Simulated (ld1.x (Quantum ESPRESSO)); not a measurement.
# A PAW potential for zirconium, from input to tests

Task: generate the file, and judge it by its errors in other configurations, its logarithmic derivatives, its ghosts and its cutoff.

Method: ld1.x (Quantum ESPRESSO) 7.5, PBE, scalar-relativistic.

### Step 1. The atom and the settings

The settings as typed:

* element: zirconium (Zr, Z = 40)
* type: PAW
* frozen core: [Ar] 3d10
* valence charge: 12
* reference configuration: 4s2 4p6 4d2 5s2 5p0
* partial waves: 4s (bound): rcut 1.65, rcutus 1.90 bohr; 5s (bound): rcut 1.65, rcutus 1.90 bohr; 4p (bound): rcut 2.15, rcutus 2.35 bohr; 5p (bound, empty): rcut 2.15, rcutus 2.35 bohr; 4d (bound): rcut 1.55, rcutus 2.10 bohr; 4d channel at 0.35 Ry: rcut 1.55, rcutus 2.10 bohr
* local potential: all-electron potential smoothed inside 1.95 bohr (lloc = -1)
* core correction: Bessel-smoothed model core inside 1.90 bohr
* augmentation charge: BESSEL, radius 1.40 bohr

### Step 2. The generation run

Zr.in reads:

```
 &input
   title='Zr', zed=40., rel=1, dft='PBE', iswitch=3,
   config='[Kr] 4d2 5s2 5p0',
   nld=3, rlderiv=2.55, eminld=-6.0, emaxld=5.0, deld=0.02
 /
 &inputp
   pseudotype=3, lpaw=.true., tm=.true., lloc=-1, rcloc=1.95,
   nlcc=.true., new_core_ps=.true., rcore=1.90,
   which_augfun='BESSEL', rmatch_augfun=1.40,
   file_pseudopw='Zr.UPF', file_wfcaegen='ae.wfc', file_wfcncgen='nc.wfc', file_beta='beta', file_chi='chi', file_wfcusgen='us.wfc'
 /
6
4S  1  0   2.00   0.00  1.65  1.90  0.0
5S  2  0   2.00   0.00  1.65  1.90  0.0
4P  2  1   6.00   0.00  2.15  2.35  0.0
5P  3  1   0.00   0.00  2.15  2.35  0.0
4D  3  2   2.00   0.00  1.55  2.10  0.0
4D  3  2   0.00   0.35  1.55  2.10  0.0
 &test
   configts(1)='4s2 4p6 4d2 5s2 5p0'
 /
```

Run with:

```bash
$ ld1.x < Zr.in > Zr.out
```

Output in Zr.out (without the banner and most projector matrices):

```text
     Program LD1 v.7.5
     --------------------------- All-electron run ----------------------------

     Zr
     scalar relativistic calculation

     atomic number is 40.00
     dft =PBE   lsd =0 sic =0 latt =0  beta=0.20 tr2=1.0E-14
     Exchange-correlation= PBE
                           (   1   4   3   4   0   0   0)
     mesh =1225 r(mesh) = 100.59681 a.u. xmin = -7.00 dx = 0.01250
     1 Ry =  13.60569312 eV, c = 137.03599908

     n l     nl                  e(Ry)          e(Ha)          e(eV)
     1 0     1S 1( 2.00)     -1310.1237      -655.0619    -17825.1411
     2 0     2S 1( 2.00)      -181.5303       -90.7651     -2469.8452
     2 1     2P 1( 6.00)      -161.8775       -80.9388     -2202.4559
     3 0     3S 1( 2.00)       -29.7501       -14.8750      -404.7707
     3 1     3P 1( 6.00)       -23.3474       -11.6737      -317.6579
     4 0     4S 1( 2.00)        -4.0060        -2.0030       -54.5045
     4 1     4P 1( 6.00)        -2.3859        -1.1929       -32.4614
     3 2     3D 1(10.00)       -12.8408        -6.4204      -174.7080
     4 2     4D 1( 2.00)        -0.2645        -0.1323        -3.5989
     5 0     5S 1( 2.00)        -0.3263        -0.1631        -4.4392
     5 1     5P 1( 0.00)        -0.1080        -0.0540        -1.4693

     final scf error:  3.8E-15 reached in  25 iterations

     Etot =   -7197.066779 Ry,   -3598.533389 Ha,  -97921.081979 eV

     Ekin =    7400.180090 Ry,    3700.090045 Ha,  100684.579354 eV
     Encl =  -17329.433663 Ry,   -8664.716831 Ha, -235778.956414 eV
     Eh   =    2959.970718 Ry,    1479.985359 Ha,   40272.453242 eV
     Exc  =    -227.783923 Ry,    -113.891962 Ha,   -3099.158161 eV

     normalization and overlap integrals

     s(1S/1S) =  1.000000  <r> =   0.0371  <r2> =    0.0019  r(max) =   0.0241
     s(2S/2S) =  1.000000  <r> =   0.1626  <r2> =    0.0312  r(max) =   0.1368
     s(2P/2P) =  1.000000  <r> =   0.1417  <r2> =    0.0245  r(max) =   0.1093
     s(3S/3S) =  1.000000  <r> =   0.4585  <r2> =    0.2410  r(max) =   0.4060
     s(3P/3P) =  1.000000  <r> =   0.4621  <r2> =    0.2489  r(max) =   0.4010
     s(4S/4S) =  1.000000  <r> =   1.2129  <r2> =    1.6687  r(max) =   1.0764
     s(4P/4P) =  1.000000  <r> =   1.3687  <r2> =    2.1516  r(max) =   1.1748
     s(3D/3D) =  1.000000  <r> =   0.4525  <r2> =    0.2477  r(max) =   0.3495
     s(4D/4D) =  1.000000  <r> =   2.2977  <r2> =    6.6283  r(max) =   1.5859
     s(5S/5S) =  1.000000  <r> =   3.7281  <r2> =   15.8828  r(max) =   3.1538
     s(5P/5P) =  1.000000  <r> =   5.1644  <r2> =   31.0604  r(max) =   4.1521

     ------------------------ End of All-electron run ------------------------

     --------------------- Generating PAW atomic setup --------------------

      Generating local potential from pseudized AE potential:
      Matching radius rcloc =   1.9500

      Local pseudo, rcloc= 1.937 Estimated cut-off energy=     6.65 Ry

      Computing core charge for nlcc:

       r > 1.91 : true rho core
      Core charge pseudized with two Bessel functions
      Integrated core pseudo-charge :   0.08
      Wfc-us  4S rcutus= 1.889  Estimated cut-off energy=    15.21 Ry
      Wfc-us  5S rcutus= 1.889  Estimated cut-off energy=    30.51 Ry
      Wfc-us  4P rcutus= 2.366  Estimated cut-off energy=    15.41 Ry
      Wfc-us  5P rcutus= 2.366  Estimated cut-off energy=    28.92 Ry
      Wfc-us  4D rcutus= 2.088  Estimated cut-off energy=    26.03 Ry
      Wfc-us  4D rcutus= 2.088  Estimated cut-off energy=    28.26 Ry

     Required augmentation: BESSEL   radius:    1.400000
     Suggested rho cutoff for augmentation:  49.44 Ry

     Estimated PAW energy = -306.677748 Ryd

     The PAW screened D coefficients
     5.25089     2.33509     0.00000     0.00000     0.00000     0.00000
     2.33509     0.90769     0.00000     0.00000     0.00000     0.00000
     0.00000     0.00000    -0.71776     0.57618     0.00000     0.00000
     0.00000     0.00000     0.57618     0.20766     0.00000     0.00000
     0.00000     0.00000     0.00000     0.00000    -0.14069    -0.10070
     0.00000     0.00000     0.00000     0.00000    -0.10070    -0.06770

     The PAW descreened D coefficients (US)
     0.55377    -0.10046     0.00000     0.00000     0.00000     0.00000
    -0.10046    -0.26096     0.00000     0.00000     0.00000     0.00000
     0.00000     0.00000     3.06356    -0.96589     0.00000     0.00000
     0.00000     0.00000    -0.96589    -1.44960     0.00000     0.00000
     0.00000     0.00000     0.00000     0.00000     0.51317     0.46127
     0.00000     0.00000     0.00000     0.00000     0.46127     0.40870

     ------------------- End of pseudopotential generation -------------------

     [... the all-electron block is printed once more ...]


     Computing logarithmic derivative in   2.53423
     Computing logarithmic derivative in   2.53423
     Computing the partial wave expansion
     R is outside the sphere for l=    0 j= 0.00
     R is outside the sphere for l=    0 j= 0.00
     R is outside the sphere for l=    1 j= 0.00
     R is outside the sphere for l=    1 j= 0.00
     R is outside the sphere for l=    2 j= 0.00
     R is outside the sphere for l=    2 j= 0.00

     ---------------------- Testing the pseudopotential ----------------------

     Zr
     scalar relativistic calculation

     atomic number is 40.00   valence charge is 12.00
     dft = SLA  PW   PBX  PBC   lsd =0 sic =0 latt =0  beta=0.20 tr2=1.0E-14
     mesh =1225 r(mesh) = 100.59681 xmin = -7.00 dx = 0.01250

     n l     nl             e AE (Ry)        e PS (Ry)    De AE-PS (Ry)
     1 0     4S   1( 2.00)       -4.00601       -4.00597       -0.00004
     2 1     4P   1( 6.00)       -2.38587       -2.38584       -0.00003
     3 2     4D   1( 2.00)       -0.26451       -0.26450       -0.00001
     2 0     5S   1( 2.00)       -0.32628       -0.32627       -0.00001
     3 1     5P   1( 0.00)       -0.10799       -0.10799       -0.00000

     eps = 1.4E-15  iter = 12

     Etot =   -7197.066779 Ry,   -3598.533389 Ha,  -97921.081979 eV
     Etotps =  -306.677740 Ry,    -153.338870 Ha,   -4172.563219 eV

     Ekin =     136.692547 Ry,      68.346273 Ha,    1859.796844 eV
     Encl =    -289.454129 Ry,    -144.727065 Ha,   -3938.224056 eV
     Ehrt =      73.867963 Ry,      36.933982 Ha,    1005.024841 eV
     Ecxc =    -227.784121 Ry,    -113.892060 Ha,   -3099.160848 eV
     (Ecc =      -0.032157 Ry,      -0.016078 Ha,      -0.437518 eV)

     ---------------------- End of pseudopotential test ----------------------
```

Run time: 1.2 s. Hardware: 1 thread of Neoverse-V1, shared host. This counts the later configuration tests of the new file too.

Partial waves on a coarse radial grid (AE all-electron, PS pseudo):

```tsv
r (bohr)	5s AE	5s PS
0.118	-0.1056	-0.1443
0.235	0.0827	-0.2744
0.353	0.1653	-0.3813
0.470	0.0782	-0.4551
0.588	-0.0639	-0.4926
0.705	-0.1830	-0.4932
0.822	-0.2530	-0.4608
0.940	-0.2723	-0.4011
1.058	-0.2490	-0.3221
1.175	-0.1958	-0.2327
1.292	-0.1237	-0.1390
1.410	-0.0413	-0.0454
1.528	0.0439	0.0440
1.645	0.1264	0.1270
1.763	0.2043	0.2045
1.880	0.2746	0.2746
1.998	0.3376	0.3376
2.115	0.3919	0.3919
2.232	0.4382	0.4382
2.350	0.4773	0.4773
2.468	0.5092	0.5092
2.585	0.5345	0.5345
2.702	0.5538	0.5538
2.820	0.5679	0.5679
2.938	0.5772	0.5772
3.055	0.5822	0.5822
```

### Step 3. Configuration tests

Zr.test.in reads:

```
 &input
   title='Zr', zed=40., rel=1, dft='PBE', iswitch=2,
   config='[Kr] 4d2 5s2 5p0'
 /
 &test
   file_pseudo='Zr.UPF', nconf=8,
   configts(1)='4s2 4p6 4d2 5s2 5p0',
   configts(2)='4s2 4p6 4d2 5s1 5p0',
   configts(3)='4s2 4p6 4d2 5s0 5p0',
   configts(4)='4s2 4p6 4d1 5s0 5p0',
   configts(5)='4s2 4p6 4d2.5 5s1.5 5p0',
   configts(6)='4s2 4p6 4d3 5s0 5p0',
   configts(7)='4s2 4p5 4d2 5s2 5p0',
   configts(8)='4s2 4p6 4d2 5s0 5p2'
 /
```

Run with:

```bash
$ ld1.x < Zr.test.in > Zr.test.out
```

Zr.test.out, the pseudopotential blocks:

```text
     ---------------------- Testing the pseudopotential ----------------------

     Zr
     scalar relativistic calculation

     atomic number is 40.00   valence charge is 12.00
     dft =SLA  PW   PBX  PBC   lsd =0 sic =0 latt =0  beta=0.20 tr2=1.0E-14
     mesh =1225 r(mesh) = 100.59681 xmin = -7.00 dx = 0.01250

     n l     nl             e AE (Ry)        e PS (Ry)    De AE-PS (Ry)
     1 0     4S   1( 2.00)       -4.00601       -4.00597       -0.00004
     2 1     4P   1( 6.00)       -2.38587       -2.38584       -0.00003
     3 2     4D   1( 2.00)       -0.26451       -0.26450       -0.00001
     2 0     5S   1( 2.00)       -0.32628       -0.32627       -0.00001
     3 1     5P   1( 0.00)       -0.10799       -0.10799       -0.00000

     eps = 1.2E-15  iter = 12

     Etot =   -7197.066779 Ry,   -3598.533389 Ha,  -97921.081979 eV
     Etotps =  -306.677740 Ry,    -153.338870 Ha,   -4172.563219 eV

     Ekin =     136.692547 Ry,      68.346273 Ha,    1859.796844 eV
     Encl =    -289.454129 Ry,    -144.727065 Ha,   -3938.224057 eV
     Ehrt =      73.867963 Ry,      36.933982 Ha,    1005.024841 eV
     Ecxc =    -227.784121 Ry,    -113.892060 Ha,   -3099.160848 eV
     (Ecc =      -0.032157 Ry,      -0.016078 Ha,      -0.437518 eV)

     ---------------------- End of pseudopotential test ----------------------
```

7 tests gave no usable energy difference (4s2 4p6 4d2 5s1 5p0; 4s2 4p6 4d2 5s0 5p0; 4s2 4p6 4d1 5s0 5p0; 4s2 4p6 4d2.5 5s1.5 5p0; others); the test run stopped with "negative rho".

### Step 4. Does it scatter like the atom?

Taken from the files of the generation run. The phase is arctan(r·u′/u) with u = r·R, unwrapped, with energies in Ry. A pole is an energy at which the radial function vanishes at the test radius. The pseudo phase is shifted by a multiple of π to meet the all-electron one at the reference energy. Levels narrower than the energy grid can be missing from the poles. Left out: s, p, where the overlap operator is not positive , so their phases aren't trusted. The last column is the largest difference on the grid between −1 and +1 Ry.

| channel | radius (bohr) | reference (Ry) | poles AE | poles PS | window around the reference with phases within 0.05 rad (Ry) | largest difference near zero (rad) |
| --- | --- | --- | --- | --- | --- | --- |
| d | 2.53 | -0.26 | 0.57 | 0.57 | below 3.0 | 0.000 |

Phases (rad) along the scan:

```tsv
E (Ry)	d AE	d PS
-6.00	1.406	1.406
-5.48	1.398	1.398
-4.96	1.388	1.388
-4.44	1.377	1.377
-3.92	1.363	1.363
-3.40	1.345	1.345
-2.88	1.321	1.321
-2.36	1.287	1.287
-1.84	1.233	1.234
-1.32	1.129	1.129
-0.80	0.814	0.814
-0.28	-0.710	-0.709
0.24	-1.440	-1.440
0.76	-1.620	-1.620
1.28	-1.722	-1.722
1.80	-1.817	-1.816
2.32	-1.948	-1.943
2.84	-2.209	-2.184
3.36	-2.933	-2.809
3.88	-3.936	-3.804
4.40	-4.328	-4.257
4.92	-4.486	-4.437
```

### Step 5. Plane-wave convergence, by spherical Bessel functions

A separate test, outside the generator: the pseudo-atom's Hamiltonian at the reference potential is diagonalised in spherical Bessel functions j_l(qr) that vanish at 20 bohr, with q² up to the cutoff.

No cutoffs are read. The overlap operator is not positive in s, p (lowest eigenvalue -0.635), so the test is not defined there. The ghost test is not conclusive.

### Step 6. Results

| quantity | value |
| --- | --- |
| cutoffs | not determined |
| bound ghosts | not determined |
| configuration tests | no usable energy difference |
| largest phase difference near zero energy, channels read | 0.000 rad |
| lowest eigenvalue of the overlap (Bessel basis) | -0.635 (p) |

The overlap operator is not positive definite in s, p, so a plane-wave run would break down once the basis is large enough. The test run broke off, so later configurations gave nothing; no test gave an energy difference. No cutoffs are read. Ghosts could not be judged. Near zero energy the phases of the channels with partial waves that could be evaluated agree within 0.001 rad. All of this concerns the isolated atom, not yet a solid.
